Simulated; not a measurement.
What does this script print? It uses the Python package of the program (0.2.0).

The script, `bde_ch8bnsi.py`:
```python
"""Cost of removing each kind of hydrogen from CH8BNSi, fragments frozen."""

import dft as az


def total_energy(molecule, charge=0, unpaired=0):
    calc = molecule.calculation().basis(gaussian="cc-pVTZ").functional("r2scan")
    if charge:
        calc = calc.charge(charge)
    if unpaired:
        calc = calc.spin("collinear", total=unpaired)
    return calc.run().report["free_energy_ev"]

def without(molecule, index):
    rest = az.Crystal.molecule()
    for i, site in enumerate(molecule.cartesian_sites):
        if i != index:
            rest = rest.atom(site.symbol, site.position_ang)
    return rest

mol = (
    az.Crystal.molecule()
    .atom("N", (-2.0022, 0.5903, 0.6224))
    .atom("C", (-0.8763, 0.4765, -0.2362))
    .atom("B", (0.1696, -0.4492, 0.4676))
    .atom("Si", (1.9562, -0.843, -0.4063))
    .atom("H", (-1.7967, 1.2483, 1.3975))
    .atom("H", (-2.7728, 1.1664, 0.0554))
    .atom("H", (-0.3928, 1.4744, -0.445))
    .atom("H", (-1.1268, 0.0205, -1.2023))
    .atom("H", (-0.0072, -0.8835, 1.5956))
    .atom("H", (2.9996, -0.3698, 0.4484))
    .atom("H", (1.9895, -2.3072, -0.567))
    .atom("H", (1.9369, -0.1788, -1.696))
)

whole = total_energy(mol, 0)
hydrogen = total_energy(az.Crystal.molecule().atom("H", (0, 0, 0)), 0, 1)
print(f"E(molecule) = {whole:.5f} eV, E(H) = {hydrogen:.5f} eV")
for index in [5, 7, 8]:
    radical = total_energy(without(mol, index), 0, 1)
    print(f"H{index}: homolysis {96.485332 * (radical + hydrogen - whole):.1f} kJ/mol")
```

```console
$ python bde_ch8bnsi.py
E(molecule) = -11208.31283 eV, E(H) = -13.60373 eV
H5: homolysis 387.7 kJ/mol
H7: homolysis 433.3 kJ/mol
H8: homolysis 426.3 kJ/mol
```

Notes:
- Total energies depend on the basis set; only differences at equal settings carry meaning.
- The geometry is a force-field or estimated start, not a minimum of this method, and the basis set is short of its limit. All parts are taken at fixed geometry, without zero-point energy.
- Hardware and time: 65 s on 1 thread of Arm Neoverse V2, with other jobs on the host, peak memory 0.41 GiB.
